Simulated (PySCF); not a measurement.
# C₂H₆N₂OSi: core binding energies at several levels of theory, part 3 of 4

PySCF 2.14.0. Atoms count from 0. The steps go on from the part before.

## (7) X-ray photoelectron lines: SCAN, X2C

Job settings and geometry (Å):

```
{"job": {"kind": "xps", "basis": "pcX-1"}, "charge": 0, "multiplicity": 1}
C      1.479093    -1.497140     1.665246
C      0.844972    -0.817299     0.878314
Si    -0.085791     0.217649    -0.343258
N     -0.285803     1.876281     0.000672
N     -1.640673    -0.495312    -0.386275
O      0.846826     0.221914    -1.723765
H      2.035531    -2.090755     2.368964
H      0.459945     2.533671    -0.188646
H     -0.909819     2.188218     0.732938
H     -1.760449    -1.480746    -0.186986
H     -2.356548    -0.139331    -1.008831
H      1.413923    -0.548272    -1.820458
```

With the program's defaults for keys left out, this is: delta-SCF UKS SCAN, pcX-1 on the ionised atom, pcseg-1 elsewhere, spin-free X2C.

The log of the run:

```text
ground state, core basis on atom 0 (C), 128 functions
  cycle   1  E = -554.41402578  |g| = 9.41e-01
  cycle   2  E = -554.11758897  |g| = 1.49e+00
  cycle   3  E = -554.57773388  |g| = 2.86e-01
  cycle   4  E = -554.59639165  |g| = 1.11e-01
  cycle   5  E = -554.59876637  |g| = 5.51e-02
  cycle   6  E = -554.59950451  |g| = 1.29e-02
  cycle   7  E = -554.59954241  |g| = 3.61e-03
  cycle   8  E = -554.59954423  |g| = 6.47e-04
  cycle   9  E = -554.59954679  |g| = 1.72e-04
  E(ground) = -554.64722658 Eh
hole in C 1s of atom 0
  cycle   1  E = -543.35528924  |g| = 1.50e+00
  cycle   2  E = -539.01201536  |g| = 2.62e+00
  cycle   3  E = -543.27554770  |g| = 1.10e+00
  cycle   4  E = -543.69593200  |g| = 6.69e-01
  cycle   5  E = -543.85796232  |g| = 3.80e-01
  cycle   6  E = -543.92005120  |g| = 1.04e-01
  cycle   7  E = -543.92698156  |g| = 4.38e-02
  cycle   8  E = -543.92788265  |g| = 1.99e-02
  cycle   9  E = -543.92829412  |g| = 8.66e-03
  cycle  10  E = -543.92844693  |g| = 6.14e-03
  cycle  11  E = -543.92851733  |g| = 5.05e-03
  cycle  12  E = -543.92854346  |g| = 2.28e-03
  cycle  13  E = -543.92854809  |g| = 8.11e-04
  cycle  14  E = -543.92854780  |g| = 1.52e-04
  E(ion) = -543.97552136 Eh   <S^2> = 0.8460   hole on atom = 1.000   binding energy = 290.392 eV
ground state, core basis on atom 1 (C), 128 functions
  cycle   1  E = -554.59718861  |g| = 6.60e-02
  cycle   2  E = -554.58901592  |g| = 1.86e-01
  cycle   3  E = -554.59820404  |g| = 8.81e-03
  cycle   4  E = -554.59822616  |g| = 3.40e-03
  cycle   5  E = -554.59822868  |g| = 1.08e-03
  cycle   6  E = -554.59822967  |g| = 2.93e-04
  E(ground) = -554.64583513 Eh
hole in C 1s of atom 1
  cycle   1  E = -543.37010741  |g| = 1.50e+00
  cycle   2  E = -538.57785739  |g| = 2.71e+00
  cycle   3  E = -543.04940374  |g| = 1.20e+00
  cycle   4  E = -543.78676277  |g| = 5.62e-01
  cycle   5  E = -543.87351812  |g| = 3.53e-01
  cycle   6  E = -543.93027089  |g| = 9.54e-02
  cycle   7  E = -543.93642236  |g| = 2.10e-02
  cycle   8  E = -543.93688299  |g| = 1.63e-02
  cycle   9  E = -543.93724293  |g| = 9.35e-03
  cycle  10  E = -543.93751322  |g| = 5.26e-03
  cycle  11  E = -543.93758749  |g| = 4.68e-03
  cycle  12  E = -543.93760725  |g| = 2.03e-03
  cycle  13  E = -543.93761119  |g| = 5.48e-04
  cycle  14  E = -543.93761104  |g| = 2.13e-04
  E(ion) = -543.98426967 Eh   <S^2> = 0.8616   hole on atom = 1.000   binding energy = 290.116 eV
ground state, core basis on atom 2 (Si), 140 functions
  cycle   1  E = -554.69976324  |g| = 1.87e-01
  cycle   2  E = -554.69708972  |g| = 1.12e-01
  cycle   3  E = -554.69053785  |g| = 1.88e-01
  cycle   4  E = -554.70027709  |g| = 1.17e-02
  cycle   5  E = -554.70029933  |g| = 2.81e-03
  cycle   6  E = -554.70030086  |g| = 6.51e-04
  cycle   7  E = -554.70030150  |g| = 3.54e-04
  E(ground) = -554.70431417 Eh
hole in Si 1s of atom 2
  cycle   1  E = -485.74282902  |g| = 4.35e+00
  cycle   2  E = -485.66927048  |g| = 2.20e+00
  cycle   3  E = -485.76648226  |g| = 1.33e+00
  cycle   4  E = -486.52802453  |g| = 6.73e-01
  cycle   5  E = -486.75461237  |g| = 2.15e-01
  cycle   6  E = -486.77722333  |g| = 6.08e-02
  cycle   7  E = -486.77858144  |g| = 2.65e-02
  cycle   8  E = -486.77890358  |g| = 6.45e-03
  cycle   9  E = -486.77892279  |g| = 3.40e-03
  cycle  10  E = -486.77892780  |g| = 1.45e-03
  cycle  11  E = -486.77892735  |g| = 2.61e-04
  E(ion) = -486.79251924 Eh   <S^2> = 0.7519   hole on atom = 1.000   binding energy = 1847.974 eV
hole in Si 2p of atom 2
  cycle   1  E = -550.40479466  |g| = 1.24e+00
  cycle   2  E = -550.07813467  |g| = 1.26e+00
  cycle   3  E = -550.42510112  |g| = 7.26e-01
  cycle   4  E = -550.68469158  |g| = 2.39e-01
  cycle   5  E = -550.71267069  |g| = 7.05e-02
  cycle   6  E = -550.71482605  |g| = 2.43e-02
  cycle   7  E = -550.71508042  |g| = 7.14e-03
  cycle   8  E = -550.71509852  |g| = 3.44e-03
  cycle   9  E = -550.71510441  |g| = 1.22e-03
  cycle  10  E = -550.71510450  |g| = 5.36e-04
  cycle  11  E = -550.71510422  |g| = 8.00e-05
  E(ion) = -550.73024953 Eh   <S^2> = 0.7510   hole on atom = 1.003   binding energy = 108.140 eV
  2p3/2 = 107.917 eV   2p1/2 = 108.539 eV
ground state, core basis on atom 3 (N), 128 functions
  cycle   1  E = -554.59667461  |g| = 4.78e-02
  cycle   2  E = -554.59584996  |g| = 7.45e-02
  cycle   3  E = -554.59697371  |g| = 2.29e-02
  cycle   4  E = -554.59707969  |g| = 1.14e-02
  cycle   5  E = -554.59711196  |g| = 2.21e-03
  cycle   6  E = -554.59711315  |g| = 3.07e-04
  E(ground) = -554.64209490 Eh
hole in N 1s of atom 3
  cycle   1  E = -539.04231002  |g| = 1.85e+00
  cycle   2  E = -538.54385856  |g| = 1.94e+00
  cycle   3  E = -539.64989496  |g| = 4.39e-01
  cycle   4  E = -539.59150367  |g| = 4.90e-01
  cycle   5  E = -539.72581276  |g| = 8.71e-02
  cycle   6  E = -539.72930847  |g| = 3.63e-02
  cycle   7  E = -539.72987648  |g| = 8.28e-03
  cycle   8  E = -539.72991155  |g| = 2.89e-03
  cycle   9  E = -539.72991608  |g| = 8.08e-04
  cycle  10  E = -539.72991735  |g| = 6.34e-04
  cycle  11  E = -539.72991683  |g| = 2.55e-04
  E(ion) = -539.77479051 Eh   <S^2> = 0.7637   hole on atom = 1.000   binding energy = 404.560 eV
ground state, core basis on atom 5 (O), 128 functions
  cycle   1  E = -554.59942279  |g| = 3.79e-02
  cycle   2  E = -554.59902923  |g| = 5.26e-02
  cycle   3  E = -554.59963263  |g| = 6.38e-03
  cycle   4  E = -554.59963775  |g| = 4.17e-03
  cycle   5  E = -554.59963995  |g| = 1.13e-03
  cycle   6  E = -554.59964020  |g| = 2.65e-04
  E(ground) = -554.64335202 Eh
hole in O 1s of atom 5
  cycle   1  E = -534.01651283  |g| = 2.21e+00
  cycle   2  E = -532.72571100  |g| = 2.43e+00
  cycle   3  E = -534.58559089  |g| = 6.69e-01
  cycle   4  E = -534.61989844  |g| = 5.76e-01
  cycle   5  E = -534.76454954  |g| = 3.06e-01
  cycle   6  E = -534.81628443  |g| = 6.16e-02
  cycle   7  E = -534.81775402  |g| = 2.49e-02
  cycle   8  E = -534.81804990  |g| = 7.41e-03
  cycle   9  E = -534.81807762  |g| = 2.01e-03
  cycle  10  E = -534.81807971  |g| = 1.20e-03
  cycle  11  E = -534.81808129  |g| = 5.15e-04
  cycle  12  E = -534.81808014  |g| = 1.89e-04
  E(ion) = -534.86370940 Eh   <S^2> = 0.7612   hole on atom = 1.000   binding energy = 538.231 eV
```

It took 38 s on 1 thread of Arm Neoverse V1, shared host; peak memory 0.54 GiB.

The holes in one table. −ε is the ground-state orbital energy:

| hole | stands for | environment | ΔSCF (eV; 2p as the shell's mean) | −ε (eV) | ⟨S²⟩ |
| --- | --- | --- | --- | --- | --- |
| C1s on C0 | C0 | terminal alkyne carbon | 290.39 | 273.6 | 0.846 |
| C1s on C1 | C1 | alkyne carbon | 290.12 (doubtful) | 273.1 | 0.862 |
| Si1s on Si2 | Si2 | silicon bonded to C, 2 N, O | 1847.97 | 1794.2 | 0.752 |
| Si2p on Si2 | Si2 | silicon bonded to C, 2 N, O | 108.12 | 96.9 | 0.751 |
| N1s on N3 | N3, N4 | nitrogen bonded to Si, 2 H | 404.56 | 385.1 | 0.764 |
| O1s on O5 | O5 | oxygen bonded to Si, H | 538.23 | 516.1 | 0.761 |

Each hole run stands for the others of its class of like atoms.

Doubtful: the ion did not converge, its hole moved, or its ⟨S²⟩ is well above 0.75. Rows just under that mark are hardly safer.

With the spin-orbit splitting: Si2 2p3/2 107.92, 2p1/2 108.54 eV. The table gives each 2p level as the mean over the whole 2p shell (two parts 2p3/2, one part 2p1/2), which differs a little from the single hole in the log.

## (8) X-ray photoelectron lines: SCAN, X2C

The job, as its differences from that of step 7:

```diff
@@ -1,2 +1,2 @@
-{"job": {"kind": "xps", "basis": "pcX-1"}, "charge": 0, "multiplicity": 1}
+{"job": {"kind": "xps", "basis": "def2-TZVP"}, "charge": 0, "multiplicity": 1}
 C      1.479093    -1.497140     1.665246
```

With the program's defaults for keys left out, this is: delta-SCF UKS SCAN, def2-TZVP on the ionised atom, pcseg-1 elsewhere, spin-free X2C.

The log of the run:

```text
ground state, core basis on atom 0 (C), 135 functions
  cycle   1  E = -554.42973325  |g| = 9.45e-01
  cycle   2  E = -554.13245255  |g| = 1.50e+00
  cycle   3  E = -554.59750898  |g| = 2.82e-01
  cycle   4  E = -554.61568836  |g| = 1.07e-01
  cycle   5  E = -554.61786339  |g| = 5.54e-02
  cycle   6  E = -554.61862686  |g| = 1.15e-02
  cycle   7  E = -554.61865527  |g| = 3.97e-03
  cycle   8  E = -554.61865773  |g| = 6.61e-04
  cycle   9  E = -554.61865886  |g| = 1.81e-04
  E(ground) = -554.66691728 Eh
hole in C 1s of atom 0
  cycle   1  E = -543.37305635  |g| = 1.46e+00
  cycle   2  E = -538.99703050  |g| = 2.47e+00
  cycle   3  E = -543.25413691  |g| = 1.11e+00
  cycle   4  E = -543.68853948  |g| = 6.67e-01
  cycle   5  E = -543.86422129  |g| = 3.66e-01
  cycle   6  E = -543.92463285  |g| = 1.08e-01
  cycle   7  E = -543.93160393  |g| = 4.93e-02
  cycle   8  E = -543.93277013  |g| = 1.81e-02
  cycle   9  E = -543.93313761  |g| = 8.86e-03
  cycle  10  E = -543.93329857  |g| = 6.12e-03
  cycle  11  E = -543.93339236  |g| = 4.99e-03
  cycle  12  E = -543.93342476  |g| = 2.68e-03
  cycle  13  E = -543.93343171  |g| = 1.04e-03
  cycle  14  E = -543.93343301  |g| = 3.03e-04
  E(ion) = -543.98070069 Eh   <S^2> = 0.8433   hole on atom = 1.000   binding energy = 290.787 eV
ground state, core basis on atom 1 (C), 135 functions
  cycle   1  E = -554.62027309  |g| = 3.88e-02
  cycle   2  E = -554.61741710  |g| = 1.10e-01
  cycle   3  E = -554.62064429  |g| = 7.01e-03
  cycle   4  E = -554.62065713  |g| = 1.86e-03
  cycle   5  E = -554.62065819  |g| = 1.06e-03
  cycle   6  E = -554.62065837  |g| = 1.82e-04
  E(ground) = -554.66873439 Eh
hole in C 1s of atom 1
  cycle   1  E = -543.39107117  |g| = 1.47e+00
  cycle   2  E = -538.65992392  |g| = 2.57e+00
  cycle   3  E = -543.01828797  |g| = 1.22e+00
  cycle   4  E = -543.77895167  |g| = 5.74e-01
  cycle   5  E = -543.87278644  |g| = 3.61e-01
  cycle   6  E = -543.93892967  |g| = 8.86e-02
  cycle   7  E = -543.94384035  |g| = 2.06e-02
  cycle   8  E = -543.94426794  |g| = 1.52e-02
  cycle   9  E = -543.94456392  |g| = 9.50e-03
  cycle  10  E = -543.94487536  |g| = 5.40e-03
  cycle  11  E = -543.94496218  |g| = 4.35e-03
  cycle  12  E = -543.94498328  |g| = 2.49e-03
  cycle  13  E = -543.94498916  |g| = 9.85e-04
  cycle  14  E = -543.94499056  |g| = 3.89e-04
  E(ion) = -543.99184196 Eh   <S^2> = 0.8565   hole on atom = 1.000   binding energy = 290.533 eV
ground state, core basis on atom 2 (Si), 137 functions
  cycle   1  E = -554.66136913  |g| = 7.39e-02
  cycle   2  E = -554.65778219  |g| = 1.35e-01
  cycle   3  E = -554.66181525  |g| = 5.08e-02
  cycle   4  E = -554.66248999  |g| = 4.89e-03
  cycle   5  E = -554.66249100  |g| = 2.84e-03
  cycle   6  E = -554.66249218  |g| = 6.43e-04
  cycle   7  E = -554.66249453  |g| = 2.17e-04
  E(ground) = -554.66744750 Eh
hole in Si 1s of atom 2
  cycle   1  E = -485.69145190  |g| = 2.96e+00
  cycle   2  E = -485.41757026  |g| = 1.93e+00
  cycle   3  E = -485.68170672  |g| = 1.26e+00
  cycle   4  E = -486.45458523  |g| = 5.38e-01
  cycle   5  E = -486.59525828  |g| = 1.79e-01
  cycle   6  E = -486.61120115  |g| = 5.15e-02
  cycle   7  E = -486.61239381  |g| = 1.60e-02
  cycle   8  E = -486.61250160  |g| = 5.59e-03
  cycle   9  E = -486.61251288  |g| = 3.07e-03
  cycle  10  E = -486.61251580  |g| = 1.08e-03
  cycle  11  E = -486.61251675  |g| = 2.44e-04
  E(ion) = -486.62645036 Eh   <S^2> = 0.7516   hole on atom = 1.000   binding energy = 1851.490 eV
hole in Si 2p of atom 2
  cycle   1  E = -550.37285790  |g| = 1.20e+00
  cycle   2  E = -549.93204263  |g| = 1.30e+00
  cycle   3  E = -550.36305854  |g| = 7.61e-01
  cycle   4  E = -550.64489704  |g| = 2.69e-01
  cycle   5  E = -550.68087078  |g| = 7.13e-02
  cycle   6  E = -550.68308354  |g| = 2.59e-02
  cycle   7  E = -550.68338076  |g| = 7.59e-03
  cycle   8  E = -550.68340255  |g| = 3.16e-03
  cycle   9  E = -550.68340775  |g| = 1.32e-03
  cycle  10  E = -550.68340892  |g| = 5.42e-04
  cycle  11  E = -550.68340743  |g| = 9.42e-05
  E(ion) = -550.70108753 Eh   <S^2> = 0.7512   hole on atom = 1.003   binding energy = 107.930 eV
  2p3/2 = 107.709 eV   2p1/2 = 108.321 eV
ground state, core basis on atom 3 (N), 135 functions
  cycle   1  E = -554.62969921  |g| = 2.73e-02
  cycle   2  E = -554.62943459  |g| = 4.00e-02
  cycle   3  E = -554.62974619  |g| = 1.82e-02
  cycle   4  E = -554.62981998  |g| = 7.33e-03
  cycle   5  E = -554.62983208  |g| = 8.26e-04
  cycle   6  E = -554.62983397  |g| = 2.51e-04
  E(ground) = -554.67528503 Eh
hole in N 1s of atom 3
  cycle   1  E = -539.07011436  |g| = 1.80e+00
  cycle   2  E = -538.60893555  |g| = 1.77e+00
  cycle   3  E = -539.64196202  |g| = 4.83e-01
  cycle   4  E = -539.60555091  |g| = 4.91e-01
  cycle   5  E = -539.73963080  |g| = 8.68e-02
  cycle   6  E = -539.74323395  |g| = 3.19e-02
  cycle   7  E = -539.74366846  |g| = 7.84e-03
  cycle   8  E = -539.74370051  |g| = 3.06e-03
  cycle   9  E = -539.74370577  |g| = 7.79e-04
  cycle  10  E = -539.74370632  |g| = 5.29e-04
  cycle  11  E = -539.74370699  |g| = 3.16e-04
  E(ion) = -539.78843752 Eh   <S^2> = 0.7632   hole on atom = 1.000   binding energy = 405.092 eV
ground state, core basis on atom 5 (O), 135 functions
  cycle   1  E = -554.64603216  |g| = 4.72e-02
  cycle   2  E = -554.64522431  |g| = 8.06e-02
  cycle   3  E = -554.64638159  |g| = 1.16e-02
  cycle   4  E = -554.64638773  |g| = 8.96e-03
  cycle   5  E = -554.64640877  |g| = 1.34e-03
  cycle   6  E = -554.64640911  |g| = 4.70e-04
  E(ground) = -554.68989843 Eh
hole in O 1s of atom 5
  cycle   1  E = -534.05719073  |g| = 2.13e+00
  cycle   2  E = -532.71337295  |g| = 2.24e+00
  cycle   3  E = -534.56179432  |g| = 7.31e-01
  cycle   4  E = -534.66118534  |g| = 5.60e-01
  cycle   5  E = -534.77869290  |g| = 3.39e-01
  cycle   6  E = -534.84243199  |g| = 6.64e-02
  cycle   7  E = -534.84414840  |g| = 2.64e-02
  cycle   8  E = -534.84447432  |g| = 7.76e-03
  cycle   9  E = -534.84450736  |g| = 2.09e-03
  cycle  10  E = -534.84451010  |g| = 1.33e-03
  cycle  11  E = -534.84451102  |g| = 5.26e-04
  cycle  12  E = -534.84451111  |g| = 2.05e-04
  E(ion) = -534.88945839 Eh   <S^2> = 0.7609   hole on atom = 1.000   binding energy = 538.797 eV
```

Run time: 43 s. Hardware: 1 thread of Arm Neoverse V1, shared host; peak memory 0.54 GiB.

The holes in one table. −ε is the ground-state orbital energy:

| hole | stands for | environment | ΔSCF (eV; 2p as the shell's mean) | −ε (eV) | ⟨S²⟩ |
| --- | --- | --- | --- | --- | --- |
| C1s on C0 | C0 | terminal alkyne carbon | 290.79 | 273.6 | 0.843 |
| C1s on C1 | C1 | alkyne carbon | 290.53 (doubtful) | 273.2 | 0.857 |
| Si1s on Si2 | Si2 | silicon bonded to C, 2 N, O | 1851.49 | 1795.0 | 0.752 |
| Si2p on Si2 | Si2 | silicon bonded to C, 2 N, O | 107.91 | 96.8 | 0.751 |
| N1s on N3 | N3, N4 | nitrogen bonded to Si, 2 H | 405.09 | 385.2 | 0.763 |
| O1s on O5 | O5 | oxygen bonded to Si, H | 538.80 | 516.2 | 0.761 |

Each hole run stands for the others of its class of like atoms.

Doubtful: the ion did not converge, its hole moved, or its ⟨S²⟩ is well above 0.75. Rows just under that mark are hardly safer.

With the spin-orbit splitting: Si2 2p3/2 107.71, 2p1/2 108.32 eV. The table gives each 2p level as the mean over the whole 2p shell (two parts 2p3/2, one part 2p1/2), which differs a little from the single hole in the log.

(Part 3 of 4 ends here.)
